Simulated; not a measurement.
**Cs2B5: from a guess to a relaxed structure**

Aim: relax a trial structure of Cs2B5 and see where it ends.

Method: DFT PBE, scalar-relativistic, plane waves, PAW.

### 1 The starting structure

The structure is trigonal, space group R-3m (No. 166). The conventional cell has a = 5.476 Å, b = 5.476 Å, c = 15.471 Å, α = 90.00°, β = 90.00°, γ = 120.00°. Around Cs (site symmetry -3m) lie 8 B at 3.02 to 3.39 Å. Cs (site symmetry -3m) is surrounded by 6 B at 2.74 Å. B (site symmetry 3m) has 3 B at 1.78 Å as nearest neighbours. Around B (site symmetry 2/m) lie 2 B at 1.78 Å.

Structure file:

```
CELL_PARAMETERS angstrom
2.73804 1.58081 5.15704
-2.73804 1.58081 5.15704
0.00000 -3.16162 5.15704
ATOMIC_POSITIONS crystal
Cs 0.50000 0.50000 0.50000
Cs 0.00000 0.00000 0.00000
B 0.71885 0.71885 0.71885
B 0.28115 0.28115 0.28115
B 0.50000 0.50000 0.00000
B 0.00000 0.50000 0.50000
B 0.50000 0.00000 0.50000
```

Recipe of the guess: random cell by space group and Wyckoff sites (R-3m, No. 166). Lengths come from tabulated atomic sizes and are only a guess.

### 2 A first look at the guess

input.yaml reads:

```yaml
crystal:
  lattice:
    - [2.73804294, 1.58080983, 5.15703562]
    - [-2.73804294, 1.58080983, 5.15703562]
    - [0.0, -3.16161966, 5.15703562]
  atoms:
    - { symbol: Cs, position: [0.5, 0.5, 0.5] }
    - { symbol: Cs, position: [0.0, 0.0, 0.0] }
    - { symbol: B, position: [0.71885099, 0.71885099, 0.71885099] }
    - { symbol: B, position: [0.28114901, 0.28114901, 0.28114901] }
    - { symbol: B, position: [0.5, 0.5, 0.0] }
    - { symbol: B, position: [0.0, 0.5, 0.5] }
    - { symbol: B, position: [0.5, 0.0, 0.5] }
basis:
  ecutwfc: 420
kpoints:
  mp_grid: { grid: [6, 6, 6] }
hamiltonian:
  xc: pbe
scf:
  occupations: { method: gaussian, width: 0.1 }
  lower_state_search: "off"
output:
  forces: true
  stress: true
  eigenvalues: true
```

On the command line:

```console
dft run input.yaml --threads 1 --pin off --max-ram 2560MiB --backend cpu --events-out ev --progress --plain --runs-dir out
```

Standard output, shortened:

```text
[...]
SCF converged after 7 iterations
Free energy (F): -12113.800365 eV
[...]
E sigma→0 (E₀):  -12113.784429 eV
Entropy (-TS):   -0.031872 eV (-4.553 meV/atom)
Fermi energy:    7.187985 eV
[...]
--- Forces (eV/Å), atoms counted from 1 ---
  atom   1  Cs     0.00000000    -0.00000000     0.00000000
  atom   2  Cs     0.00000000    -0.00000000    -0.00000000
  atom   3  B      0.00000000    -0.00000000    -3.47839691
  atom   4  B     -0.00000000     0.00000000     3.47839691
  atom   5  B      0.00000000     0.00000000    -0.00000000
  atom   6  B     -0.00000000     0.00000000    -0.00000000
  atom   7  B     -0.00000000     0.00000000    -0.00000000
[...]
--- Stress (GPa, compression-positive) ---
       -0.363197      -0.000000      -0.000000
       -0.000000      -0.363197       0.000000
       -0.000000       0.000000       4.587445
  P = ⅓ Tr σ = 1.2870 GPa (12.870 kbar)
--- Band table (eV; the first three rows and the last of 32) ---
  k-point 0: bands = ["-15.2113", "-14.5366", "-3.3343", "-3.0011", "-3.0011", "-2.6473", "-1.8216", "-1.5262", "-1.5262", "-0.4852", "0.6245", "0.6245", "4.6639", "4.6639", "5.4234", "5.5719", "8.4556", "8.4556", "8.8432", "8.8432", "10.1558", "10.8051", "11.3135", "11.3195"]
[...]
```

Run time: 4.7 s. Hardware: 1 thread of Arm Neoverse V2, shared host; peak memory 0.42 GiB.

From the probe: pressure 1.3 GPa, largest force 3.48 eV/Å, gap on this mesh none (metal). A guess like this is first relaxed loosely on the coarse mesh.

### 3 A loose first relaxation

input.yaml, as its differences from that of step 2:

```diff
@@ -26 +26,6 @@
   eigenvalues: true
+relax:
+  adjacent_minimum: "off"
+  f_tol: 0.04
+  max_steps: 70
+  cell: { stress_tol: 0.4 }
```

On the command line:

```console
dft run input.yaml --threads 1 --pin off --max-ram 2560MiB --backend cpu --events-out ev --progress --plain --runs-dir out
```

Standard output:

```text
Warning: RAYON_NUM_THREADS=1 ignored (pool sized by the plan → 1); use --threads N
Engine: dft, aarch64-unknown-linux-gnu
Pseudopotentials: kind: paw
Pseudopotential: Cs, paw, valence charge 9, recommended cutoff 420 eV (normal), Cs.paw
Pseudopotential: B, paw, valence charge 3, recommended cutoff 420 eV (normal), B.paw
Functional definition: PBE
  parameter kappa = 0.804
  parameter beta = 0.06672455060314922
  exchange = pbe_x(kappa = kappa, mu = beta*pi^2/3)
  correlation = pbe_c(beta = beta)
Crystal: 7 atoms, lattice volume = 133.928 Å³
Basis set: ecut = 420 eV, 2615 PW (Γ), exchange–correlation on 90×90×90 points (8 copies of the dense FFT grid, shifted against one another)
Bands: 24, of which v1, the nominal top of the filled ones, is band 17 counted from 1 (16 counted from 0)
Symmetry: 12 space group operations
Space group: R-3m (ITA 166), of the structure as read, at distance tolerance 5.1e-5 Å
k-points: 32 of 216
Non-local potential: Cs, projectors of the file, l = 0: 3, l = 1: 2, l = 2: 2, l = 3: 2
Non-local potential: B, projectors of the file, l = 0: 2, l = 1: 2, l = 2: 1
PAW form: soft (Blöchl's): semilocal exchange-correlation on the pseudo side does not see the compensation charge
PAW one-centre angular grid: Cs, 194 points (default); XC on 64 Gauss nodes
PAW one-centre angular grid: B, 110 points (default); XC on 64 Gauss nodes
Initial density: superposition of atomic densities (neutral atoms: chi_scale 0, normalization atom), corrected by the library's trained network
Initial wavefunctions: pseudopotential atomic-orbital guess
Functional: x = pbe(κ = 0.804, μ = 0.2195149727645171), c = pbe(β = 0.06672455060314922)
SCF iter   1: F=—  HF=-12113.802061 eV  |F-HF|=—  |Δ(HF+E_count)|=         —  Δρ=4.82e-3  dr2=3.87e-2  ethr=1.77e-3  ⟨swp⟩=6.9  Hψ=4261  notcnv=0
preconditioner: auto → Kerker (q_TF=auto, 2.160 Å⁻¹)  [metal: Δε(μ)=0.012 eV  Ē_g=8.872 eV  σ=0.100 eV  W_gap=0.07  n_scr=20 (ndim 8)  ℏωp=17.3 eV  f_vac=0.000  D(μ)=6.54/eV (n_scr^D=58)]
SCF iter   2: F=—  HF=-12113.800190 eV  |F-HF|=—  |Δ(HF+E_count)|=   1.87e-3  Δρ=2.39e-3  dr2=8.16e-3  ethr=1.17e-4  ⟨swp⟩=1.0  Hψ=1024  notcnv=0
SCF iter   3: F=—  HF=-12113.800230 eV  |F-HF|=—  |Δ(HF+E_count)|=   4.02e-5  Δρ=5.31e-4  dr2=8.09e-4  ethr=2.47e-5  ⟨swp⟩=2.3  Hψ=1226  notcnv=0
SCF iter   4: F=—  HF=-12113.800259 eV  |F-HF|=—  |Δ(HF+E_count)|=   2.92e-5  Δρ=1.85e-4  dr2=1.42e-4  ethr=2.45e-6  ⟨swp⟩=2.2  Hψ=1065  notcnv=0
SCF iter   5: F=—  HF=-12113.800305 eV  |F-HF|=—  |Δ(HF+E_count)|=   4.64e-5  Δρ=4.77e-5  dr2=7.60e-6  ethr=4.32e-7  ⟨swp⟩=2.0  Hψ=1086  notcnv=0
SCF iter   6: F=—  HF=-12113.800365 eV  |F-HF|=—  |Δ(HF+E_count)|=   5.96e-5  Δρ=1.39e-5  dr2=5.58e-7  ethr=2.30e-8  ⟨swp⟩=2.0  Hψ=1109  notcnv=0
SCF iter   7: F=-12113.800365 eV  HF=-12113.800365 eV  |F-HF|=3.29e-10  |Δ(HF+E_count)|=   3.46e-7  Δρ=3.62e-6  dr2=3.47e-8  ethr=3.03e-10  ⟨swp⟩=9.9  Hψ=3859  notcnv=0
SCF 1 converged in 7 iterations: F = -12113.800365 eV  dr2 = 3.47e-8
relax step   1: F+E_penalty+E_count = -12113.80036530 eV  Δ(F+E_penalty+E_count) = +0.000e0 eV  max|allowed force component| = 3.478e0 eV/Å  Δτ_max = 0.0000 Å  P = +1.287 GPa  Ω = 133.928 Å³  (7 SCF iters, dr2 threshold 1.00e-7 eV, accepted)
Crystal: 7 atoms, lattice volume = 142.400 Å³
Basis set: ecut = 420 eV, 2825 PW (Γ), exchange–correlation on 90×90×90 points (8 copies of the dense FFT grid, shifted against one another)
Initial density: handed on by an earlier stage of this run
Initial wavefunctions: those handed on with the density
iter 1 solved again at ethr=7.77e-4 eV; its pass at ethr=3.10e-3 eV (dr2=2.57e-1 eV) is discarded
SCF iter   1: F=—  HF=-12115.146627 eV  |F-HF|=—  |Δ(HF+E_count)|=         —  Δρ=1.12e-2  dr2=2.60e-1  ethr=7.77e-4  ⟨swp⟩=1.7  Hψ=4668  notcnv=0
preconditioner: auto → LDOS  [metal: Δε(μ)=0.024 eV  Ē_g=8.958 eV  σ=0.100 eV  W_gap=0.13  n_scr=20 (ndim 8)  ℏωp=16.8 eV  f_vac=0.032  D(μ)=4.82/eV (n_scr^D=34)  β→1.0]
SCF iter   2: F=—  HF=-12115.087135 eV  |F-HF|=—  |Δ(HF+E_count)|=   5.95e-2  Δρ=5.51e-3  dr2=6.04e-2  ethr=7.77e-4  ⟨swp⟩=2.1  Hψ=1372  notcnv=0
SCF iter   3: F=—  HF=-12115.074735 eV  |F-HF|=—  |Δ(HF+E_count)|=   1.24e-2  Δρ=8.89e-4  dr2=1.95e-3  ethr=1.83e-4  ⟨swp⟩=2.0  Hψ=1246  notcnv=0  defer=3
SCF iter   4: F=—  HF=-12115.074734 eV  |F-HF|=—  |Δ(HF+E_count)|=   7.71e-7  Δρ=3.28e-4  dr2=2.88e-4  ethr=5.92e-6  ⟨swp⟩=2.4  Hψ=1209  notcnv=0  defer=3
SCF iter   5: F=—  HF=-12115.074756 eV  |F-HF|=—  |Δ(HF+E_count)|=   2.22e-5  Δρ=8.92e-5  dr2=1.71e-5  ethr=8.73e-7  ⟨swp⟩=2.2  Hψ=1024  notcnv=0  defer=3
SCF iter   6: F=—  HF=-12115.074756 eV  |F-HF|=—  |Δ(HF+E_count)|=   5.75e-7  Δρ=2.47e-5  dr2=9.70e-7  ethr=5.18e-8  ⟨swp⟩=2.2  Hψ=1252  notcnv=0  defer=3
SCF iter   7: F=-12115.074756 eV  HF=-12115.074756 eV  |F-HF|=2.34e-8  |Δ(HF+E_count)|=   8.03e-8  Δρ=5.32e-6  dr2=6.43e-8  ethr=2.12e-9  ⟨swp⟩=7.4  Hψ=3669  notcnv=0
SCF 2 converged in 7 iterations: F = -12115.074756 eV  dr2 = 6.43e-8
relax step   2: F+E_penalty+E_count = -12115.07475557 eV  Δ(F+E_penalty+E_count) = -1.274e0 eV  max|allowed force component| = 2.328e0 eV/Å  Δτ_max = 0.1945 Å  P = +1.534 GPa  Ω = 142.400 Å³  energy of the carried Pulay correction = -4.088e-3 eV  (7 SCF iters, dr2 threshold 7.00e-7 eV, accepted)
Crystal: 7 atoms, lattice volume = 148.021 Å³
Basis set: ecut = 420 eV, 2893 PW (Γ), exchange–correlation on 90×90×90 points (8 copies of the dense FFT grid, shifted against one another)
iter 1 solved again at ethr=8.71e-4 eV; its pass at ethr=3.10e-3 eV (dr2=2.88e-1 eV) is discarded
SCF iter   1: F=—  HF=-12116.006709 eV  |F-HF|=—  |Δ(HF+E_count)|=         —  Δρ=1.26e-2  dr2=2.92e-1  ethr=8.71e-4  ⟨swp⟩=1.2  Hψ=4849  notcnv=0
preconditioner: auto → LDOS  [metal: Δε(μ)=0.056 eV  Ē_g=9.040 eV  σ=0.100 eV  W_gap=0.29  n_scr=20 (ndim 8)  ℏωp=16.4 eV  f_vac=0.075  D(μ)=4.43/eV (n_scr^D=34)  β→1.0]
SCF iter   2: F=—  HF=-12115.930676 eV  |F-HF|=—  |Δ(HF+E_count)|=   7.60e-2  Δρ=4.94e-3  dr2=4.96e-2  ethr=8.71e-4  ⟨swp⟩=2.7  Hψ=1425  notcnv=0
SCF iter   3: F=—  HF=-12115.921084 eV  |F-HF|=—  |Δ(HF+E_count)|=   9.59e-3  Δρ=1.12e-3  dr2=2.79e-3  ethr=1.50e-4  ⟨swp⟩=2.0  Hψ=1242  notcnv=0  defer=5
SCF iter   4: F=—  HF=-12115.920953 eV  |F-HF|=—  |Δ(HF+E_count)|=   1.31e-4  Δρ=4.49e-4  dr2=5.35e-4  ethr=8.47e-6  ⟨swp⟩=2.7  Hψ=1176  notcnv=0  defer=5
SCF iter   5: F=—  HF=-12115.920957 eV  |F-HF|=—  |Δ(HF+E_count)|=   3.88e-6  Δρ=1.14e-4  dr2=2.58e-5  ethr=1.62e-6  ⟨swp⟩=2.2  Hψ=1077  notcnv=0  defer=5
SCF iter   6: F=-12115.920957 eV  HF=-12115.920957 eV  |F-HF|=2.41e-7  |Δ(HF+E_count)|=   4.92e-7  Δρ=2.11e-5  dr2=5.45e-7  ethr=2.12e-9  ⟨swp⟩=6.8  Hψ=4534  notcnv=0
SCF 3 converged in 6 iterations: F = -12115.920957 eV  dr2 = 5.45e-7
relax step   3: F+E_penalty+E_count = -12115.92095738 eV  Δ(F+E_penalty+E_count) = -8.462e-1 eV  max|allowed force component| = 9.840e-1 eV/Å  Δτ_max = 0.1949 Å  P = +3.578 GPa  Ω = 148.021 Å³  energy of the carried Pulay correction = -6.666e-3 eV  (6 SCF iters, dr2 threshold 7.00e-7 eV, accepted)
[... 11 lines left out ...]
relax step   4: F+E_penalty+E_count = -12116.40178223 eV  Δ(F+E_penalty+E_count) = -4.808e-1 eV  max|allowed force component| = 5.823e-1 eV/Å  Δτ_max = 0.1263 Å  P = +2.152 GPa  Ω = 159.463 Å³  energy of the carried Pulay correction = -1.161e-2 eV  (6 SCF iters, dr2 threshold 7.00e-7 eV, accepted)
[... 11 lines left out ...]
relax step   5: F+E_penalty+E_count = -12116.67381485 eV  Δ(F+E_penalty+E_count) = -2.720e-1 eV  max|allowed force component| = 1.718e-1 eV/Å  Δτ_max = 0.1220 Å  P = +1.142 GPa  Ω = 170.285 Å³  energy of the carried Pulay correction = -1.595e-2 eV  (6 SCF iters, dr2 threshold 7.00e-7 eV, accepted)
[... 11 lines left out ...]
relax step   6: F+E_penalty+E_count = -12116.77076491 eV  Δ(F+E_penalty+E_count) = -9.695e-2 eV  max|allowed force component| = 1.668e-2 eV/Å  Δτ_max = 0.0643 Å  P = +0.315 GPa  Ω = 179.120 Å³  energy of the carried Pulay correction = -1.927e-2 eV  (6 SCF iters, dr2 threshold 7.00e-7 eV, accepted)
[... 10 lines left out ...]
relax step   7: F+E_penalty+E_count = -12116.78259087 eV  Δ(F+E_penalty+E_count) = -1.183e-2 eV  max|allowed force component| = 6.095e-3 eV/Å  Δτ_max = 0.0182 Å  P = +0.076 GPa  Ω = 182.940 Å³  energy of the carried Pulay correction = -2.065e-2 eV  (5 SCF iters, dr2 threshold 7.00e-7 eV, accepted)
[... 11 lines left out ...]
relax step   8: F+E_penalty+E_count = -12116.89010802 eV  Δ(F+E_penalty+E_count) = -1.075e-1 eV  max|allowed force component| = 6.244e-3 eV/Å  Δτ_max = 0.0000 Å  P = +0.553 GPa  Ω = 182.940 Å³  stress off target by 1.01e0 GPa  SCF on the basis re-selected at this cell (its energy is not comparable with the rows above)  (6 SCF iters)
[... 11 lines left out ...]
relax step   9: F+E_penalty+E_count = -12116.90550588 eV  Δ(F+E_penalty+E_count) = -1.540e-2 eV  max|allowed force component| = 2.257e-3 eV/Å  Δτ_max = 0.0157 Å  P = +0.106 GPa  Ω = 188.174 Å³  energy of the carried Pulay correction = -2.134e-3 eV  (5 SCF iters, dr2 threshold 7.00e-7 eV, accepted)
iter 1 solved again at ethr=2.27e-7 eV; its pass at ethr=3.10e-3 eV (dr2=7.49e-5 eV) is discarded
SCF iter   1: F=—  HF=-12116.907701 eV  |F-HF|=—  |Δ(HF+E_count)|=         —  Δρ=4.08e-5  dr2=4.65e-7  ethr=2.27e-7  ⟨swp⟩=4.0  Hψ=7366  notcnv=0
preconditioner: auto → LDOS  [metal: Δε(μ)=0.088 eV  Ē_g=8.797 eV  σ=0.100 eV  W_gap=0.41  n_scr=28 (ndim 8)  ℏωp=14.6 eV  f_vac=0.165  D(μ)=1.34/eV (n_scr^D=2)  β→1.0]
SCF iter   2: F=—  HF=-12116.907738 eV  |F-HF|=—  |Δ(HF+E_count)|=   3.65e-5  Δρ=5.05e-6  dr2=9.80e-8  ethr=1.41e-9  ⟨swp⟩=2.5  Hψ=1295  notcnv=0
SCF iter   3: F=—  HF=-12116.907738 eV  |F-HF|=—  |Δ(HF+E_count)|=   5.86e-9  Δρ=3.28e-6  dr2=3.13e-8  ethr=2.97e-10  ⟨swp⟩=2.2  Hψ=1247  notcnv=0
SCF iter   4: F=-12116.907738 eV  HF=-12116.907738 eV  |F-HF|=9.00e-10  |Δ(HF+E_count)|=   7.51e-9  Δρ=8.16e-7  dr2=1.14e-9  ethr=1.36e-11  ⟨swp⟩=5.9  Hψ=3894  notcnv=0
SCF 10 converged in 4 iterations: F = -12116.907738 eV  dr2 = 1.14e-9
relax step  10: F+E_penalty+E_count = -12116.90773787 eV  Δ(F+E_penalty+E_count) = -2.232e-3 eV  max|allowed force component| = 2.142e-3 eV/Å  Δτ_max = 0.0000 Å  P = +0.106 GPa  Ω = 188.174 Å³  stress off target by 2.57e-1 GPa  SCF on the basis re-selected at this cell (its energy is not comparable with the rows above)  (4 SCF iters)
basis re-selected at this cell: Δ(F+E_penalty+E_count) = -2.232e-3 eV, ΔP = -0.000 GPa vs the last step (what re-selecting the basis moved, of the pressure what is left beyond the Pulay correction that the steps carried, after the strain that the cell walked since its last selection, with what the two solves' SCF thresholds leave and, on support functions, any second-order correction that the steps lacked; it is no measure of the basis error at this ecutwfc). This SCF's stress stands 2.57e-1 GPa from its target on what of the cell is left free (relax.cell.stress_tol is 4.00e-1 GPa) and its largest allowed force component is 2.14e-3 eV/Å (relax.f_tol is 4.00e-2 eV/Å): within both
SCF converged after 4 iterations
Free energy (F): -12116.907738 eV
Harris-Foulkes:  -12116.907738 eV  (|F-HF|=9.00e-10)
Internal energy: -12116.901037 eV  (E = F + TS)
E sigma→0 (E₀):  -12116.904387 eV
Entropy (-TS):   -0.006701 eV (-0.957 meV/atom)
Fermi energy:    5.021320 eV
--- Per-component energies (eV) ---
  E_band       = -132.187446
  E_kinetic    = 511.279526
  E_local      = -1099.658251  (includes V_loc(G=0)·N_el)
  E_nonlocal   = 124.721683
  E_hartree    = 411.205635
  E_xc         = -503.674032
  E_vxc        = -436.059055  (∫ρ·V_xc dr)
  E_paw        = -10526.484583  (= ΣΔE_a)
  E_vpaw       = -54.882595  (= ΣTr[D̂ρ^β])
  E_aug_tail   = -0.000015  (compensation charges beyond the density's cutoff)
  E_ewald      = -1034.291001
  E_smearing   = -0.006701  (= −TS)
  E_closure    = -0.000000  (closes the sum)
  Σ components = -12116.907738   (vs F -12116.907738, Δ=0.00e0)
--- Forces (eV/Å), atoms counted from 1 ---
  atom   1  Cs    -0.00000000     0.00000000     0.00000000
  atom   2  Cs    -0.00000000    -0.00000000     0.00000000
  atom   3  B      0.00000000     0.00000000     0.00214155
  atom   4  B      0.00000000    -0.00000000    -0.00214155
  atom   5  B      0.00000000    -0.00000000    -0.00000000
  atom   6  B      0.00000000    -0.00000000    -0.00000000
  atom   7  B      0.00000000    -0.00000000    -0.00000000
  max |Σ_I F_I| component: 6.73e-29 eV/Å
--- Stress (GPa, compression-positive) ---
        0.029951      -0.000000      -0.000000
       -0.000000       0.029951       0.000000
       -0.000000       0.000000       0.256944
  P = ⅓ Tr σ = 0.1056 GPa (1.056 kbar)
--- Band table (eV; the first three rows and the last of 32) ---
  k-point 0: bands = ["-18.3771", "-17.6114", "-5.4711", "-5.3129", "-5.3129", "-5.3088", "-5.0122", "-5.0122", "-4.5494", "-2.8545", "-1.8661", "-1.8661", "1.8134", "1.8134", "2.1145", "4.5800", "5.7932", "5.7932", "5.8538", "6.9735", "6.9735", "7.4955", "7.4955", "7.7863"]
  k-point 1: bands = ["-18.3764", "-17.6099", "-5.8909", "-5.3289", "-5.3155", "-5.2921", "-5.0800", "-4.5906", "-4.4658", "-3.2093", "-1.6531", "-1.1844", "1.4538", "1.7699", "2.1244", "4.3501", "5.1263", "5.6354", "6.6971", "6.8479", "7.1401", "7.2160", "7.3131", "7.4339"]
  k-point 2: bands = ["-18.3748", "-17.6068", "-6.2514", "-5.3836", "-5.3158", "-5.3032", "-5.2064", "-4.6102", "-4.0579", "-3.1663", "-1.1847", "-0.3860", "0.9674", "1.6168", "2.2154", "3.4737", "5.4326", "5.4367", "5.7005", "6.4301", "6.6792", "6.9801", "7.7876", "8.2380"]
  k-point 31: bands = ["-18.3759", "-17.6128", "-5.9190", "-5.2898", "-5.2898", "-5.0485", "-5.0485", "-4.6592", "-4.5426", "-2.9923", "-1.8214", "-1.8214", "1.5626", "1.8067", "1.8067", "5.3227", "5.3227", "5.8117", "5.8953", "7.3125", "7.3125", "7.7872", "7.7889", "8.1832"]
--- Relaxed structure (8 steps of the walk, 8 accepted, 2 SCFs on fresh bases) ---
  F+E_penalty+E_count = -12116.90773787 eV   max|allowed force component| = 2.142e-3 eV/Å   (the final SCF, on the basis selected at the relaxed cell)
  cell:  # Å, volume = 188.1742 Å³
    - [2.8843771601853003, 1.6652959298773915, 6.5292804035782765]
    - [-2.8843771601853003, 1.6652959298773915, 6.5292804035782765]
    - [-1.3718241348096259e-34, -3.330591859754783, 6.5292804035782765]
  atoms:
    - { symbol: Cs, position: [0.4999999999999999, 0.4999999999999999, 0.4999999999999999] }
    - { symbol: Cs, position: [-5.125789986049038e-19, -5.12578998604904e-19, -5.125789986049037e-19] }
    - { symbol: B, position: [0.6712842019844156, 0.6712842019844156, 0.6712842019844156] }
    - { symbol: B, position: [0.328715798015584, 0.328715798015584, 0.328715798015584] }
    - { symbol: B, position: [0.4999999999999999, 0.4999999999999999, -5.551115123125783e-17] }
    - { symbol: B, position: [-5.551115123125783e-17, 0.49999999999999994, 0.4999999999999999] }
    - { symbol: B, position: [0.49999999999999994, -5.551115123125783e-17, 0.4999999999999999] }
```

It took 60 s on 1 thread of Arm Neoverse V2, shared host; peak memory 0.51 GiB.

The steps of the relaxation:

```csv
step,energy from step 1 (eV/cell),largest force component (eV/Å),pressure (GPa),volume (Å³)
1,0.0000,3.4784,1.29,133.93
2,-1.2744,2.3285,1.53,142.40
3,-2.1206,0.9840,3.58,148.02
4,-2.6014,0.5823,2.15,159.46
5,-2.8735,0.1718,1.14,170.28
6,-2.9704,0.0167,0.31,179.12
7,-2.9822,0.0061,0.08,182.94
8,-3.0897,0.0062,0.55,182.94
9,-3.1051,0.0023,0.11,188.17
10,-3.1074,0.0021,0.11,188.17
```

Step 1 is the start. Steps 8, 10 each repeat the geometry before them on a plane-wave basis chosen anew, so the energy can jump there without any move.

Lengths and angles in the start's conventional setting:

|  | before | after | change |
| --- | --- | --- | --- |
| a (Å) | 5.476 | 5.769 | +5.3 % |
| b (Å) | 5.476 | 5.769 | +5.3 % |
| c (Å) | 15.471 | 19.588 | +26.6 % |
| volume (Å³/atom) | 19.13 | 26.88 | +40.5 % |
| shortest distance (Å) | 1.775 | 1.668 | -6.0 % |
| space group (0.01 Å) | R-3m | R-3m | same |

The run keeps the 12 symmetry operations of the start, so it could not have lowered the symmetry.

(Part 1 of 2 ends here.)
